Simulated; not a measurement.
**AlClO (SMILES [O]=[Al][Cl]): BHLYP/STO-3G**

What is the electronic atomisation energy of AlClO at BHLYP/STO-3G? 

The results are computed with an electronic-structure code.

66 further runs of the same task are left out: 6 that didn't finish, 60 set aside as unsound or not needed.

## 1. Starting point

AlClO: 3 atoms, total charge 0, spin state singlet. SMILES: `[O]=[Al][Cl]`. The shape comes from GFN2-xTB, which is rough for such elements, and wasn't checked as a minimum.

Bond lengths: O1–Al2 1.566 Å, Al2–Cl3 2.014 Å. Angles: O1–Al2–Cl3 180.0°.

## 2. A single-point energy at BHLYP/STO-3G

Input file in.yaml:

```yaml
crystal:
  periodic: [false, false, false]
  atoms:
    - symbol: O
      position_ang: [0.107470, 1.694260, 0.245960]
    - symbol: Al
      position_ang: [0.009340, 0.147220, 0.021380]
    - symbol: Cl
      position_ang: [-0.116820, -1.841490, -0.267330]
basis:
  gaussian:
    orbitals: STO-3G
hamiltonian:
  xc: {name: BHLYP}
accuracy: high
```

Run with:

```bash
$ dft run in.yaml --threads 1 --pin off --max-ram 2610MiB --events-out events.jsonl --progress --plain --runs-dir runs
```

What it wrote:

```text
Warning: RAYON_NUM_THREADS=1 ignored (pool sized by the plan → 1); use --threads N
Functional definition: BHLYP
  name "BHLYP"
  parameter a = 0.5
  exchange = (1 - a)*b88_x + a*exact_x
  correlation = lyp_c
396 factors; integrals over basis functions are off by at most 1.7e-8 eV
mean field evaluation 1: about -20913.9217 eV, gradient 4.2e1 eV
mean field evaluation 2: about -20828.9665 eV, gradient 1.8e2 eV
mean field evaluation 4: about -20922.0161 eV, gradient 5.9e0 eV
mean field evaluation 8: about -20922.1292 eV, gradient 1.5e-1 eV
mean field evaluation 16: about -20922.1293 eV, gradient 1.9e-6 eV
mean field -20922.12930794 eV, -768.8740705382 hartree, gradient 4.3e-8 eV, S^2 0.000000; 0 other end points of the search recorded, 0 dependent functions left out
reference -20922.12932384 eV, -768.8740711226 hartree; 19, 19 occupied and 4, 4 virtual orbitals, 396 factors
Total energy: -20922.12932384 eV, -768.8740711226 hartree
```

Run time: 0.88 s. Hardware: 1 thread of Arm Neoverse V2, shared host; peak memory 0.093 GiB.

## 3. The Al atom

Input file in.yaml:

```yaml
crystal:
  periodic: [false, false, false]
  atoms:
    - {symbol: Al, position_ang: [0.000000, 0.000000, 0.000000]}
basis:
  gaussian:
    orbitals: STO-3G
magnetization:
  spin_polarized: true
  initial_magnetization: 1
hamiltonian:
  xc: {name: BHLYP}
accuracy: high
```

Run the same way, it converges to -239.33024 Eh (log not shown).

## 4. The Cl atom at the same level

Input file run.yaml:

```yaml
crystal:
  periodic: [false, false, false]
  atoms:
    - {symbol: Cl, position_ang: [0.000000, 0.000000, 0.000000]}
basis:
  gaussian: {orbitals: STO-3G}
magnetization: {spin_polarized: true, initial_magnetization: 1}
hamiltonian: {xc: {name: BHLYP}}
accuracy: high
```

Run the same way, it converges to -455.14939 Eh (log not shown).

## 5. The O atom

Input file job.yaml:

```yaml
crystal:
  periodic: [false, false, false]
  atoms:
    - {symbol: O, position_ang: [0.000000, 0.000000, 0.000000]}
basis:
  gaussian: {orbitals: STO-3G}
magnetization: {spin_polarized: true, initial_magnetization: 2}
hamiltonian: {xc: {name: BHLYP}}
accuracy: high
```

Run the same way, it converges to -74.03523 Eh (log not shown).

## 6. Summary of results

At BHLYP/STO-3G:

| quantity | value |
| --- | --- |
| molecule: total energy | -768.87407 Eh |
| Al atom: total energy | -239.33024 Eh |
| Al atom: ⟨S²⟩ | 0.750 |
| Cl atom: total energy | -455.14939 Eh |
| Cl atom: ⟨S²⟩ | 0.750 |
| O atom: total energy | -74.03523 Eh |
| O atom: ⟨S²⟩ | 2.000 |
| electronic atomisation energy | 9.775 eV |

Taking the molecule apart into free atoms costs 9.77 eV (943 kJ/mol), before zero-point energy and without spin-orbit coupling. In a minimal basis such a difference can be off by several eV, whatever the method.
